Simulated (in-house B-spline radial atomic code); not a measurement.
**Ds⁺: highest level by several methods**

Aim: compare total energy, highest level and cost of several methods for Ds⁺.

Program: in-house B-spline radial atomic code version 1. Level of theory: scalar-relativistic (X2C), several functionals, spin-polarised; spherical all-electron atom at the radial basis limit. These are calculated values, not measurements, unless marked.

### Step 1. The atom as given

```
element       : darmstadtium (Z = 110)
charge        : +1
electrons     : 109
configuration : [Rn] 5f14 6d7 7s2
nucleus       : Fermi, rms radius 6.052 fm
```

Outer shells as boxes (Hund's rule):

[Rn] 5f14 6d7 7s2
```
[Rn] core
5f [↑↓][↑↓][↑↓][↑↓][↑↓][↑↓][↑↓]
6d [↑↓][↑↓][↑ ][↑ ][↑ ]
7s [↑↓]
```

Where spins are not typed, each open shell is filled with up spins first.

### Step 2. BLYP, a GGA

Settings, as recorded:

```ini
Z = 110
electrons = 109.0
configuration = [Rn] 5f14 6d7 7s2
hamiltonian = x2c
method = b88,lyp
spin_polarised = True
nucleus = fermi
rms_radius = 6.0522139476378785
mass_number = 282
atomic_mass = 282.166174
speed_of_light = 137.035999084
```

The program writes no log. Results of the run, from its result record (rounded, main fields):

```text
{
  "status": "converged",
  "scf [iteration, energy, orbital gradient]": [
    [1, -44773.1311753, 2.96],
    [2, -44778.6136661, 0.379],
    [3, -44779.4502077, 0.116],
    [4, -44779.4969288, 0.0491],
    [5, -44779.5003026, 0.012],
    [6, -44779.500796, 0.00446],
    [7, -44779.501286, 0.00123],
    [8, -44779.5013421, 0.00014],
    [9, -44779.501343, 1.3e-05],
    [10, -44779.501343, 2.84e-07]
  ],
  "energy [hartree]": {"total": -44779.501343, "kinetic": 62686.8502824, "nuclear": -122907.807445, "coulomb": 16136.1452963, "xc": -694.68947716},
  "orbitals [hartree, bohr; first row names the columns]": [
    ["name", "occ", "eps", "<r>", "<r^2>", "<1/r>", "r_max"],
    ["1s up", 1.0, -6681.6619, 0.0091076, 0.00012582, 221.34, 0.0043817],
    ["1s down", 1.0, -6681.6619, 0.0091076, 0.00012582, 221.34, 0.0043817],
    ["2s up", 1.0, -1346.8646, 0.041371, 0.0021094, 55.137, 0.03527],
    ["2s down", 1.0, -1346.8609, 0.041371, 0.0021094, 55.137, 0.03527],
    ["2p up", 3.0, -1042.2852, 0.041345, 0.0021246, 32.005, 0.031407],
    ["2p down", 3.0, -1042.2818, 0.041345, 0.0021246, 32.005, 0.031407],
    ["3s up", 1.0, -359.26758, 0.11018, 0.014086, 18.524, 0.10279],
    ["3s down", 1.0, -359.26615, 0.11018, 0.014086, 18.524, 0.10279],
    ["3p up", 3.0, -277.54171, 0.1183, 0.016388, 12.542, 0.10951],
    ["3p down", 3.0, -277.54026, 0.1183, 0.016388, 12.542, 0.10951],
    ["3d up", 5.0, -219.2711, 0.11057, 0.014288, 10.834, 0.091288],
    ["3d down", 5.0, -219.26844, 0.11057, 0.014288, 10.834, 0.091289],
    ["4s up", 1.0, -101.61237, 0.23681, 0.06356, 7.6325, 0.22814],
    ["4s down", 1.0, -101.60926, 0.23681, 0.063561, 7.6324, 0.22814],
    ["4p up", 3.0, -74.988223, 0.2623, 0.078343, 5.6275, 0.25158],
    ["4p down", 3.0, -74.985469, 0.2623, 0.078342, 5.6275, 0.25158],
    ["4d up", 5.0, -53.160322, 0.27337, 0.085958, 4.8851, 0.25633],
    ["4d down", 5.0, -53.157056, 0.27336, 0.085955, 4.8851, 0.25633],
    ["5s up", 1.0, -25.966504, 0.47057, 0.24795, 3.4277, 0.45599],
    ["5s down", 1.0, -25.959126, 0.47059, 0.24796, 3.4277, 0.45598],
    ["5p up", 3.0, -17.095473, 0.53811, 0.32526, 2.6365, 0.51583],
    ["5p down", 3.0, -17.088878, 0.53813, 0.32527, 2.6363, 0.51586],
    ["4f up", 7.0, -33.623275, 0.26047, 0.078273, 4.4982, 0.2162],
    ["4f down", 7.0, -33.620151, 0.26046, 0.078268, 4.4983, 0.2162],
    ["5d up", 5.0, -9.3144962, 0.61471, 0.42834, 2.1938, 0.57275],
    ["5d down", 5.0, -9.3080792, 0.61455, 0.42803, 2.1941, 0.57281],
    ["6s up", 1.0, -4.7522927, 0.97817, 1.0666, 1.4651, 0.91458],
    ["6s down", 1.0, -4.7251112, 0.97515, 1.0599, 1.4711, 0.91311],
    ["6p up", 3.0, -2.4337607, 1.2153, 1.6551, 1.089, 1.1016],
    ["6p down", 3.0, -2.3854487, 1.2106, 1.6431, 1.0951, 1.0978],
    ["5f up", 7.0, -2.4743366, 0.75405, 0.66476, 1.7271, 0.64114],
    ["5f down", 7.0, -2.4616917, 0.75165, 0.65982, 1.7313, 0.64097],
    ["6d up", 5.0, -0.61735092, 1.8006, 3.749, 0.71562, 1.4727],
    ["6d down", 2.0, -0.55953936, 1.8277, 3.889, 0.70883, 1.4704],
    ["7s up", 1.0, -0.63887054, 2.4445, 6.712, 0.52949, 2.1391],
    ["7s down", 1.0, -0.59794151, 2.4986, 7.0262, 0.51616, 2.165]
  ],
  "sum_r [bohr^k]": {"-1": 1210.842, "1": 58.50075, "2": 71.12295},
  "radius_at_0.001 [bohr]": 4.19,
  "radius_enclosing [bohr]": {"0.5": 0.3116, "0.9": 1.266, "0.99": 2.85},
  "slater [hartree]": {
    "F0(6d up,6d up)": 0.5026,
    "F2(6d up,6d up)": 0.26592,
    "F4(6d up,6d up)": 0.17741,
    "F0(6d up,6d down)": 0.49916,
    "F2(6d up,6d down)": 0.26304,
    "F4(6d up,6d down)": 0.17516,
    "F0(6d up,7s up)": 0.41379,
    "G2(6d up,7s up)": 0.14802,
    "F0(6d up,7s down)": 0.4078,
    "F0(6d down,6d down)": 0.49577,
    "F2(6d down,6d down)": 0.26025,
    "F4(6d down,6d down)": 0.17299,
    "F0(6d down,7s up)": 0.41181,
    "F0(6d down,7s down)": 0.4059,
    "G2(6d down,7s down)": 0.14536,
    "F0(7s up,7s up)": 0.3687,
    "F0(7s up,7s down)": 0.36472,
    "F0(7s down,7s down)": 0.36088
  }
}
```

Run time: 0.33 s. Hardware: 1 thread, shared host.

radius_at_0.001 is where the density falls to 0.001 electrons per bohr³.

Radial density 4πr²n(r) and radial functions P(r) = rR(r):

```
r (bohr)      4πr²n  6d down  7s down
 0.00143      134.0   0.0001   0.0794
 0.00227      171.1   0.0002   0.0861
 0.00359      195.1   0.0008   0.0842
 0.00567      190.3   0.0023   0.0661
 0.00898      158.5   0.0071   0.0239
  0.0142      147.9   0.0205  -0.0400
  0.0225      202.5   0.0539  -0.0945
  0.0356      224.6   0.1195  -0.0695
  0.0563      178.1   0.1956   0.0638
  0.0890      226.8   0.1616   0.1237
   0.141      160.3  -0.1032  -0.0914
   0.223      175.9  -0.2650  -0.1210
   0.352      81.95   0.1525   0.2321
   0.558      69.71   0.3659  -0.0657
   0.882      32.94  -0.3267  -0.3406
    1.40      13.14  -0.8302   0.3434
    2.21      4.220  -0.6125   0.7420
    3.49     0.6865  -0.2287   0.4264
    5.53    0.02069  -0.0375   0.0860
    8.74  4.172e-05  -0.0017   0.0042
```

Clear maxima of the radial density (full grid of the record): 0.0045, 0.028, 0.089, 0.22 bohr.

### Step 3. PBEsol, a GGA

Settings: those of step 2 with these lines changed.

```diff
@@ -4,3 +4,3 @@
 hamiltonian = x2c
-method = b88,lyp
+method = pbesol
 spin_polarised = True
```

Result record:

```text
{
  "status": "converged",
  "iterations": 10,
  "energy [hartree]": {"total": -44765.8788726, "kinetic": 62645.8936344, "nuclear": -122866.730366, "coulomb": 16135.8901625, "xc": -680.932303586},
  "orbitals [hartree, bohr; first row names the columns]": [
    ["name", "occ", "eps", "<r>"],
    ["1s up", 1.0, -6678.4175, 0.009112],
    ["1s down", 1.0, -6678.4176, 0.009112],
    ["2s up", 1.0, -1346.219, 0.041387],
    ["2s down", 1.0, -1346.2153, 0.041387],
    ["2p up", 3.0, -1042.0551, 0.041352],
    ["2p down", 3.0, -1042.0517, 0.041352],
    ["3s up", 1.0, -359.10619, 0.11022],
    ["3s down", 1.0, -359.10464, 0.11022],
    ["3p up", 3.0, -277.48815, 0.11832],
    ["3p down", 3.0, -277.48657, 0.11832],
    ["3d up", 5.0, -219.24987, 0.11058],
    ["3d down", 5.0, -219.24718, 0.11058],
    ["4s up", 1.0, -101.56828, 0.23688],
    ["4s down", 1.0, -101.56522, 0.23688],
    ["4p up", 3.0, -74.975685, 0.26236],
    ["4p down", 3.0, -74.972873, 0.26235],
    ["4d up", 5.0, -53.162449, 0.27341],
    ["4d down", 5.0, -53.159144, 0.27341],
    ["5s up", 1.0, -25.966566, 0.4706],
    ["5s down", 1.0, -25.959548, 0.47061],
    ["5p up", 3.0, -17.099018, 0.53815],
    ["5p down", 3.0, -17.092701, 0.53816],
    ["4f up", 7.0, -33.633994, 0.26049],
    ["4f down", 7.0, -33.630851, 0.26048],
    ["5d up", 5.0, -9.3212903, 0.61478],
    ["5d down", 5.0, -9.3149208, 0.6146],
    ["6s up", 1.0, -4.7620996, 0.9782],
    ["6s down", 1.0, -4.734243, 0.97508],
    ["6p up", 3.0, -2.443766, 1.2154],
    ["6p down", 3.0, -2.3939342, 1.21],
    ["5f up", 7.0, -2.4843514, 0.7541],
    ["5f down", 7.0, -2.4714297, 0.75159],
    ["6d up", 5.0, -0.62742775, 1.7966],
    ["6d down", 2.0, -0.56509197, 1.8199],
    ["7s up", 1.0, -0.64771797, 2.4282],
    ["7s down", 1.0, -0.60029644, 2.481]
  ],
  "sum_r [bohr^k]": {"-1": 1210.357, "1": 58.43262, "2": 70.71864}
}
```

Wall time 0.34 s (1 thread, shared host).

### Step 4. exchange-only LDA

Settings: those of step 3 with these lines changed.

```diff
@@ -4,3 +4,3 @@
 hamiltonian = x2c
-method = pbesol
+method = lda,
 spin_polarised = True
```

Result record:

```text
{
  "status": "converged",
  "iterations": 10,
  "energy [hartree]": {"total": -44739.285255, "kinetic": 62586.8600675, "nuclear": -122801.775453, "coulomb": 16129.7069938, "xc": -654.076862945},
  "orbitals [hartree, bohr; first row names the columns]": [
    ["name", "occ", "eps", "<r>"],
    ["1s up", 1.0, -6674.6127, 0.0091184],
    ["1s down", 1.0, -6674.6127, 0.0091184],
    ["2s up", 1.0, -1345.3772, 0.041409],
    ["2s down", 1.0, -1345.3736, 0.041409],
    ["2p up", 3.0, -1041.8998, 0.041356],
    ["2p down", 3.0, -1041.8965, 0.041356],
    ["3s up", 1.0, -358.82315, 0.11027],
    ["3s down", 1.0, -358.82142, 0.11027],
    ["3p up", 3.0, -277.39075, 0.11834],
    ["3p down", 3.0, -277.38901, 0.11834],
    ["3d up", 5.0, -219.1869, 0.11059],
    ["3d down", 5.0, -219.18422, 0.11059],
    ["4s up", 1.0, -101.42161, 0.23699],
    ["4s down", 1.0, -101.41847, 0.23699],
    ["4p up", 3.0, -74.886137, 0.26247],
    ["4p down", 3.0, -74.883089, 0.26247],
    ["4d up", 5.0, -53.096311, 0.27351],
    ["4d down", 5.0, -53.092818, 0.2735],
    ["5s up", 1.0, -25.903631, 0.47048],
    ["5s down", 1.0, -25.896857, 0.47048],
    ["5p up", 3.0, -17.03365, 0.53811],
    ["5p down", 3.0, -17.027101, 0.53809],
    ["4f up", 7.0, -33.577668, 0.26054],
    ["4f down", 7.0, -33.574393, 0.26054],
    ["5d up", 5.0, -9.2590315, 0.61497],
    ["5d down", 5.0, -9.2514927, 0.61471],
    ["6s up", 1.0, -4.7176505, 0.97844],
    ["6s down", 1.0, -4.6848132, 0.97515],
    ["6p up", 3.0, -2.4007501, 1.2159],
    ["6p down", 3.0, -2.3448975, 1.21],
    ["5f up", 7.0, -2.4304669, 0.75486],
    ["5f down", 7.0, -2.4148668, 0.75203],
    ["6d up", 5.0, -0.58798989, 1.8082],
    ["6d down", 2.0, -0.51780169, 1.8341],
    ["7s up", 1.0, -0.61462701, 2.4482],
    ["7s down", 1.0, -0.5590463, 2.5126]
  ],
  "sum_r [bohr^k]": {"-1": 1209.583, "1": 58.58433, "2": 71.48481}
}
```

It took 0.3 s on 1 thread, shared host.

### Step 5. Hartree-Fock

Settings: those of step 4 with these lines changed.

```diff
@@ -4,3 +4,3 @@
 hamiltonian = x2c
-method = lda,
+method = hf
 spin_polarised = True
```

Result record:

```text
{
  "status": "converged",
  "iterations": 11,
  "energy [hartree]": {"total": -44761.8149224, "kinetic": 62612.2509209, "nuclear": -122835.751254, "coulomb": 16138.3552654, "exact_exchange": -676.669854206},
  "orbitals [hartree, bohr; first row names the columns]": [
    ["name", "occ", "eps", "<r>"],
    ["1s up", 1.0, -6726.4062, 0.0091025],
    ["1s down", 1.0, -6726.4068, 0.0091025],
    ["2s up", 1.0, -1363.8367, 0.041349],
    ["2s down", 1.0, -1363.829, 0.041349],
    ["2p up", 3.0, -1055.7526, 0.041348],
    ["2p down", 3.0, -1055.7438, 0.041348],
    ["3s up", 1.0, -367.77307, 0.1101],
    ["3s down", 1.0, -367.77137, 0.1101],
    ["3p up", 3.0, -284.49038, 0.11823],
    ["3p down", 3.0, -284.4886, 0.11823],
    ["3d up", 5.0, -224.82951, 0.11065],
    ["3d down", 5.0, -224.82339, 0.11066],
    ["4s up", 1.0, -106.11362, 0.23676],
    ["4s down", 1.0, -106.10598, 0.23677],
    ["4p up", 3.0, -78.744916, 0.26159],
    ["4p down", 3.0, -78.738356, 0.26159],
    ["4d up", 5.0, -56.018773, 0.27257],
    ["4d down", 5.0, -56.007665, 0.27259],
    ["5s up", 1.0, -27.94065, 0.47377],
    ["5s down", 1.0, -27.920688, 0.47384],
    ["5p up", 3.0, -18.808274, 0.53963],
    ["5p down", 3.0, -18.789459, 0.53983],
    ["4f up", 7.0, -35.599015, 0.25979],
    ["4f down", 7.0, -35.594652, 0.25977],
    ["5d up", 5.0, -10.530998, 0.61565],
    ["5d down", 5.0, -10.51011, 0.61608],
    ["6s up", 1.0, -5.4734318, 0.99365],
    ["6s down", 1.0, -5.3869841, 0.98401],
    ["6p up", 3.0, -2.9667097, 1.2303],
    ["6p down", 3.0, -2.7843693, 1.213],
    ["5f up", 7.0, -3.0253773, 0.75335],
    ["5f down", 7.0, -3.0032072, 0.74744],
    ["6d up", 5.0, -0.83840511, 1.7637],
    ["6d down", 2.0, -0.72736812, 1.8106],
    ["7s up", 1.0, -0.76506387, 2.4508],
    ["7s down", 1.0, -0.67280076, 2.5845]
  ],
  "sum_r [bohr^k]": {"-1": 1209.921, "1": 58.42378, "2": 70.84146}
}
```

Wall time 0.37 s (1 thread, shared host).

### Step 6. M06-L, a meta-GGA

Settings: those of step 5 with these lines changed.

```diff
@@ -4,3 +4,3 @@
 hamiltonian = x2c
-method = hf
+method = m06l
 spin_polarised = True
```

Result record:

```text
{
  "status": "converged",
  "iterations": 20,
  "energy [hartree]": {"total": -44772.2890386, "kinetic": 62647.2054011, "nuclear": -122870.565477, "coulomb": 16138.6244424, "xc": -687.55340558},
  "orbitals [hartree, bohr; first row names the columns]": [
    ["name", "occ", "eps", "<r>"],
    ["1s up", 1.0, -6684.6842, 0.0091112],
    ["1s down", 1.0, -6684.6843, 0.0091112],
    ["2s up", 1.0, -1349.5895, 0.041364],
    ["2s down", 1.0, -1349.5842, 0.041364],
    ["2p up", 3.0, -1044.2401, 0.041353],
    ["2p down", 3.0, -1044.2353, 0.041353],
    ["3s up", 1.0, -360.94121, 0.11011],
    ["3s down", 1.0, -360.93977, 0.11011],
    ["3p up", 3.0, -278.73383, 0.11825],
    ["3p down", 3.0, -278.73227, 0.11825],
    ["3d up", 5.0, -220.03793, 0.11062],
    ["3d down", 5.0, -220.0342, 0.11062],
    ["4s up", 1.0, -102.54611, 0.23666],
    ["4s down", 1.0, -102.54273, 0.23666],
    ["4p up", 3.0, -75.696781, 0.26179],
    ["4p down", 3.0, -75.69436, 0.26179],
    ["4d up", 5.0, -53.578032, 0.27304],
    ["4d down", 5.0, -53.574351, 0.27303],
    ["5s up", 1.0, -26.24805, 0.47293],
    ["5s down", 1.0, -26.235205, 0.47305],
    ["5p up", 3.0, -17.415241, 0.53886],
    ["5p down", 3.0, -17.408028, 0.5391],
    ["4f up", 7.0, -33.835261, 0.26042],
    ["4f down", 7.0, -33.831201, 0.26041],
    ["5d up", 5.0, -9.51779, 0.61386],
    ["5d down", 5.0, -9.5151157, 0.61387],
    ["6s up", 1.0, -4.7659828, 0.98429],
    ["6s down", 1.0, -4.7310351, 0.97896],
    ["6p up", 3.0, -2.4630828, 1.2213],
    ["6p down", 3.0, -2.3907864, 1.2162],
    ["5f up", 7.0, -2.5325127, 0.75178],
    ["5f down", 7.0, -2.5209026, 0.74819],
    ["6d up", 5.0, -0.62647152, 1.7898],
    ["6d down", 2.0, -0.54675953, 1.8357],
    ["7s up", 1.0, -0.63726258, 2.4299],
    ["7s down", 1.0, -0.591577, 2.497]
  ],
  "sum_r [bohr^k]": {"-1": 1210.366, "1": 58.4467, "2": 70.81064}
}
```

Wall time 0.89 s (1 thread, shared host).

Meta-GGA runs start from a PBE run whose iterations are not counted.

### Step 7. revTPSS, a meta-GGA

Settings: those of step 6 with these lines changed.

```diff
@@ -4,3 +4,3 @@
 hamiltonian = x2c
-method = m06l
+method = revtpss,revtpss
 spin_polarised = True
```

Result record:

```text
{
  "status": "converged",
  "iterations": 11,
  "energy [hartree]": {"total": -44771.1570628, "kinetic": 62656.880029, "nuclear": -122877.60613, "coulomb": 16135.832989, "xc": -686.263950399},
  "orbitals [hartree, bohr; first row names the columns]": [
    ["name", "occ", "eps", "<r>"],
    ["1s up", 1.0, -6683.7208, 0.0091067],
    ["1s down", 1.0, -6683.7209, 0.0091067],
    ["2s up", 1.0, -1347.0871, 0.041369],
    ["2s down", 1.0, -1347.0839, 0.041369],
    ["2p up", 3.0, -1042.256, 0.041348],
    ["2p down", 3.0, -1042.2529, 0.041348],
    ["3s up", 1.0, -359.36683, 0.11018],
    ["3s down", 1.0, -359.36559, 0.11018],
    ["3p up", 3.0, -277.56952, 0.1183],
    ["3p down", 3.0, -277.56817, 0.1183],
    ["3d up", 5.0, -219.2587, 0.11059],
    ["3d down", 5.0, -219.25594, 0.11059],
    ["4s up", 1.0, -101.69393, 0.23682],
    ["4s down", 1.0, -101.69098, 0.23682],
    ["4p up", 3.0, -75.046034, 0.26226],
    ["4p down", 3.0, -75.043533, 0.26225],
    ["4d up", 5.0, -53.184908, 0.27335],
    ["4d down", 5.0, -53.181756, 0.27335],
    ["5s up", 1.0, -25.980044, 0.47099],
    ["5s down", 1.0, -25.972488, 0.47102],
    ["5p up", 3.0, -17.123938, 0.53839],
    ["5p down", 3.0, -17.117987, 0.53846],
    ["4f up", 7.0, -33.633481, 0.26048],
    ["4f down", 7.0, -33.63035, 0.26047],
    ["5d up", 5.0, -9.3362272, 0.61485],
    ["5d down", 5.0, -9.3311887, 0.61475],
    ["6s up", 1.0, -4.7655244, 0.97991],
    ["6s down", 1.0, -4.7416615, 0.97622],
    ["6p up", 3.0, -2.4515849, 1.2177],
    ["6p down", 3.0, -2.3993158, 1.211],
    ["5f up", 7.0, -2.4838452, 0.75417],
    ["5f down", 7.0, -2.47098, 0.75142],
    ["6d up", 5.0, -0.62875038, 1.7934],
    ["6d down", 2.0, -0.55983584, 1.8197],
    ["7s up", 1.0, -0.64837661, 2.4222],
    ["7s down", 1.0, -0.59609117, 2.48]
  ],
  "sum_r [bohr^k]": {"-1": 1210.481, "1": 58.42302, "2": 70.66022}
}
```

Wall time 0.62 s (1 thread, shared host).

### Step 8. Results

| method | rung | total energy (hartree) | −ε highest (eV) |
| --- | --- | --- | --- |
| exchange-only LDA | LDA | -44739.2853 | 14.090 (6d down) |
| BLYP | GGA | -44779.5013 | 15.226 (6d down) |
| PBEsol | GGA | -44765.8789 | 15.377 (6d down) |
| M06-L | meta-GGA | -44772.2890 | 14.878 (6d down) |
| revTPSS | meta-GGA | -44771.1571 | 15.234 (6d down) |
| Hartree-Fock | Hartree-Fock | -44761.8149 | 18.308 (7s down) |

**Reading.** For minus the highest level the methods span 4.218 eV, from exchange-only LDA (14.090 eV) to Hartree-Fock (18.308 eV), which is 27 % of the mean. No tabulated value is at hand. Relativistic terms that a run leaves out are large in so heavy an atom.

Members of this set that are not shown: 4 used exact exchange with fractional occupations of an open shell, which is unsound here.

What each method cost (CPU seconds, one thread, shared host; runs marked * also made radial tables):

| method | CPU time |
| --- | --- |
| exchange-only LDA* | 0.3 s |
| BLYP* | 0.33 s |
| PBEsol* | 0.34 s |
| Hartree-Fock* | 0.37 s |
| revTPSS* | 0.62 s |
| M06-L* | 0.89 s |
